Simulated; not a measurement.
# Ba2BiB: a trial structure relaxed, part 2 of 2

The task: take a trial cell of Ba2BiB to zero force and stress.

DFT PBE, scalar-relativistic, plane waves, PAW.

## Step 4: Final relaxation

The end of the coarse run is made exact in the group found at a tolerance of 0.06 Å and reduced to its primitive cell.

Input file input.yaml:

```yaml
crystal:
  lattice:
    - [-3.3286891796, 3.3286891796, 3.9204964857]
    - [3.3286891796, -3.3286891796, 3.9204964857]
    - [3.3286891796, 3.3286891796, -3.9204964857]
  atoms:
    - { symbol: Ba, position: [0.5, 0.0, 0.5] }
    - { symbol: Ba, position: [0.0, 0.5, 0.5] }
    - { symbol: B, position: [0.0, 0.0, 0.0] }
    - { symbol: Bi, position: [0.5, 0.5, 0.0] }
basis:
  ecutwfc: 420
kpoints:
  mp_grid: { grid: [10, 10, 10] }
hamiltonian:
  xc: pbe
scf:
  occupations: { method: gaussian, width: 0.1 }
output:
  forces: true
  stress: true
  eigenvalues: true
  write_density: true
  write_potential: true
  elf: true
  volumetric_format: npy
relax:
  adjacent_minimum: "off"
  f_tol: 0.01
  max_steps: 80
  cell: { stress_tol: 0.05 }
```

Run with:

```bash
$ dft run input.yaml --threads 1 --pin off --max-ram 2560MiB --backend cpu --events-out ev --progress --plain --runs-dir out
```

The log of the run (excerpt; [...] marks lines left out):

```text
Warning: RAYON_NUM_THREADS=1 ignored (pool sized by the plan → 1); use --threads N
[...]
Pseudopotentials: kind: paw
Pseudopotential: Ba, paw, valence charge 10, recommended cutoff 420 eV (normal), Ba.paw
Pseudopotential: B, paw, valence charge 3, recommended cutoff 420 eV (normal), B.paw
Pseudopotential: Bi, paw, valence charge 15, recommended cutoff 420 eV (normal), Bi.paw
Functional definition: PBE
[...]
Crystal: 4 atoms, lattice volume = 173.759 Å³
Basis set: ecut = 420 eV, 3373 PW (Γ), exchange–correlation on 90×90×90 points (8 copies of the dense FFT grid, shifted against one another)
Bands: 23, of which v1, the nominal top of the filled ones, is band 19 counted from 1 (18 counted from 0)
Symmetry: 16 space group operations
Space group: I4/mmm (ITA 139), of the structure as read, at distance tolerance 5.6e-5 Å
k-points: 102 of 1000
[...]
  atom   3  B     -0.00000000     0.00000000     0.00000000
  atom   4  Bi    -0.00000000     0.00000000    -0.00000000
[...]
--- Stress (GPa, compression-positive) ---
        0.020790       0.000000       0.000000
        0.000000       0.020790      -0.000000
        0.000000       0.000000      -0.034429
  P = ⅓ Tr σ = 0.0024 GPa (0.024 kbar)
--- Band table (eV; the first three rows and the last of 102) ---
[... band rows left out ...]
[...]
--- Relaxed structure (1 steps of the walk, 1 accepted, 1 SCFs on fresh bases) ---
  F+E_penalty+E_count = -24448.64305267 eV   max|allowed force component| = 7.568e-29 eV/Å   (the final SCF, on the basis selected at the relaxed cell)
  cell:  # Å, volume = 173.7591 Å³
    - [-3.3286891796, 3.3286891796, 3.9204964857]
    - [3.3286891796, -3.3286891796, 3.9204964857]
    - [3.3286891796, 3.3286891796, -3.9204964857]
  atoms:
    - { symbol: Ba, position: [0.5, 0.0, 0.5] }
    - { symbol: Ba, position: [0.0, 0.5, 0.5] }
    - { symbol: B, position: [0.0, 0.0, 0.0] }
    - { symbol: Bi, position: [0.49999999999999994, 0.49999999999999994, 0.0] }
```

Run time: 2 min. Hardware: 1 thread of Intel Xeon at 2.50GHz (Skylake/Cascade Lake), shared host; peak memory 0.69 GiB.

Relaxation path:

```
step  energy from step 1 (eV/cell)  largest force component (eV/Å)  pressure (GPa)  volume (Å³)
   1                        0.0000                          0.0000            0.00       173.76
   2                        0.0000                          0.0000            0.00       173.76
```

Step 1 is the start. Step 2 repeats the geometry before it on a plane-wave basis chosen anew for that cell, so its energy need not be comparable with the rows above.

Lengths and angles in the start's conventional setting:

|  | before | after | change |
| --- | --- | --- | --- |
| a (Å) | 6.657 | 6.657 | 0.0 % |
| b (Å) | 6.657 | 6.657 | 0.0 % |
| c (Å) | 7.841 | 7.841 | 0.0 % |
| volume (Å³/atom) | 43.44 | 43.44 | 0.0 % |
| shortest distance (Å) | 3.329 | 3.329 | 0.0 % |
| space group (0.01 Å) | I4/mmm | I4/mmm | same |

Forces and stress were held to the start's 16 operations: a distortion of lower symmetry was not tested.

The maps below are laid out on this run's own conventional cell (a, b, c = 6.657, 6.657, 7.841 Å).

Density in a lattice plane of the grid's cell (edges 6.66 and 7.84 Å, at 0.000 of the third edge), which holds Ba and B and Bi.

Ten even steps from '0' (0.02 e/Å³) to '9' (7.88 e/Å³):
```
00000000111110000000
00000000011100000000
00000000000000000000
00000000000000000000
00000000000000000000
00000000000000000000
00000000000000000000
21000000011100000001
75200000111110000025
98300000100010000038
75200000111110000025
21000000011100000001
00000000000000000000
00000000000000000000
00000000000000000000
00000000000000000000
00000000000000000000
00000000011100000000
00000000111110000000
00000000100010000000
```
Columns run along the first of these edges and rows up along the second, over one cell in 20 and 20 even steps from the bottom left corner. Atoms in the plane (fractional): Ba at (0.50, 0.50), Ba at (0.50, 0.00), B at (0.00, 0.00), Bi at (0.00, 0.50).

ELF in the same plane.

Ten even steps from '0' (0.01) to '9' (0.89):
```
15995139951599315995
78874116999996114788
55432002689862002345
11111000012100001111
11222100000000012221
44444200012100024444
44555201589851025554
44455215999995125544
01455238951598325541
31355339810189335531
01455238951598325541
44455215999995125544
44555201589851025554
44444200012100024444
11222100000000012221
11111000012100001111
55432002689862002345
78874116999996114788
15995139951599315995
03996149810189416993
```
Columns run along the first of these edges and rows up along the second, over one cell in 20 and 20 even steps from the bottom left corner. Atoms in the plane (fractional): Ba at (0.50, 0.50), Ba at (0.50, 0.00), B at (0.00, 0.00), Bi at (0.00, 0.50).

Both are smooth fields of the valence electrons: close to the nuclei they are not physical.

Outside the cores ELF peaks at 0.91 beside B, off the lines to its neighbours, 0.9 Å from B; 0.62 beside Bi, off the lines to its neighbours, 1.5 Å from Bi.

## Step 5: A run with other settings

Changes to input.yaml since step 4:

```diff
@@ -17,15 +17,7 @@
 scf:
-  occupations: { method: gaussian, width: 0.1 }
+  occupations: { method: fixed }
+  max_iter: 100
 output:
   forces: true
+  eigenvalues: true
   stress: true
-  eigenvalues: true
-  write_density: true
-  write_potential: true
-  elf: true
-  volumetric_format: npy
-relax:
-  adjacent_minimum: "off"
-  f_tol: 0.01
-  max_steps: 80
-  cell: { stress_tol: 0.05 }
```

Run with:

```bash
$ dft run input.yaml --threads 1 --pin off --max-ram 2560MiB --backend cpu --events-out ev --progress --plain --runs-dir out
```

The log of the run (excerpt; [...] marks lines left out):

```text
Warning: RAYON_NUM_THREADS=1 ignored (pool sized by the plan → 1); use --threads N
[...]
[... 5 set-up lines as earlier in the session ...]
[...]
Crystal: 4 atoms, lattice volume = 173.759 Å³
Basis set: ecut = 420 eV, 3373 PW (Γ), exchange–correlation on 90×90×90 points (8 copies of the dense FFT grid, shifted against one another)
Bands: 23, of which v1, the nominal top of the filled ones, is band 19 counted from 1 (18 counted from 0)
[... 2 set-up lines as earlier in the session ...]
k-points: 102 of 1000
[...]
SCF iter   1: F=—  HF=-24448.458265 eV  |F-HF|=—  |Δ(HF+E_count)|=         —  Δρ=2.29e-3  dr2=1.54e-2  ethr=1.77e-3  ⟨swp⟩=5.2  Hψ=10346  notcnv=0  defer=156
[...]
SCF iter   8: F=-24448.455185 eV  HF=-24448.455185 eV  |F-HF|=3.10e-9  |Δ(HF+E_count)|=   1.29e-7  Δρ=2.26e-6  dr2=9.18e-9  ethr=2.63e-10  ⟨swp⟩=9.4  Hψ=14951  notcnv=0
WARN: a fill by count may have filled part of one level: at k-index 88 the highest filled band, 6.754656 eV, and the lowest empty band, 6.754656 eV, stand 6.217e-15 eV apart, within the solve's uncertainty, 3.162e-4 eV. If they are one level, whatever splits it, however little, can move [...]
SCF converged after 8 iterations
Free energy (F): -24448.455185 eV
[...]
E sigma→0 (E₀):  -24448.455185 eV
Fermi energy:    6.775275 eV
[...]
--- Forces (eV/Å), atoms counted from 1 ---
  atom   1  Ba     0.00000000     0.00000000     0.00000000
  atom   2  Ba     0.00000000     0.00000000    -0.00000000
  atom   3  B     -0.00000000     0.00000000     0.00000000
  atom   4  Bi     0.00000000     0.00000000     0.00000000
[...]
--- Stress (GPa, compression-positive) ---
        0.683779       0.000000      -0.000000
        0.000000       0.683779      -0.000000
        0.000000       0.000000      -0.200421
  P = ⅓ Tr σ = 0.3890 GPa (3.890 kbar)
--- Band table (eV; the first three rows and the last of 102) ---
[... band rows left out ...]
[...]
```

Wall time 51 s (1 thread of Intel Xeon at 2.50GHz (Skylake/Cascade Lake), shared host); peak memory 0.65 GiB.

## Step 6: Checking the result

This run ends as converged, with warnings (band overlap at count, metallic iterate, unresolved pair at count). Its log warns: «a fill by count may have filled part of one level: at k-index 88 the highest filled band, 6.754656 eV, and the lowest empty band, 6.754656 eV, stand 6.217e-15 eV apart ...»

Look at the input: scf.occupations.method is fixed; scf.occupations.width is missing. What could go wrong: fixed occupations where they can't hold. The run converged, but that does not make its result sound.

To undo it: set scf.occupations.method to gaussian and scf.occupations.width to 0.1.

| run | ending | energy change | pressure (GPa) | gap (eV) | force (eV/Å) | cycles | time |
| --- | --- | --- | --- | --- | --- | --- | --- |
| step 4 | converged | 0 | 0.0 | 0.00 | 0.00 | - | 2 min |
| altered | converged | +44.3 meV/atom (σ→0) | 0.4 | 0.00 | 0.00 | 8 | 51 s |

Changing the smearing moves the energy by +44.3 meV/atom (σ→0 values), and the pressure goes from 0.0 to 0.4 GPa.

## Step 7: What came out

This closing draws on all 2 parts. Changes of volume or cell count from the first structure of part 1.

```
                              quantity                                                                      value
symmetry at the end (tolerance 0.05 Å)                                               space group I4/mmm (No. 139)
                     conventional cell  a = 6.657 Å, b = 6.657 Å, c = 7.841 Å, α = 90.00°, β = 90.00°, γ = 90.00°
                                volume                                                              43.44 Å³/atom
              energy over the elements                                                              +0.73 eV/atom
                       gap on the mesh                                                               none (metal)
```

The space group I4/mmm (No. 139) is kept, and the volume per atom grows by 81.5 % from the first guess. The formation energy is positive, so the separate elements lie lower. No finished test with a distortion of lower symmetry is shown, so the end may be a saddle point. The runs treat Bi without spin-orbit coupling.
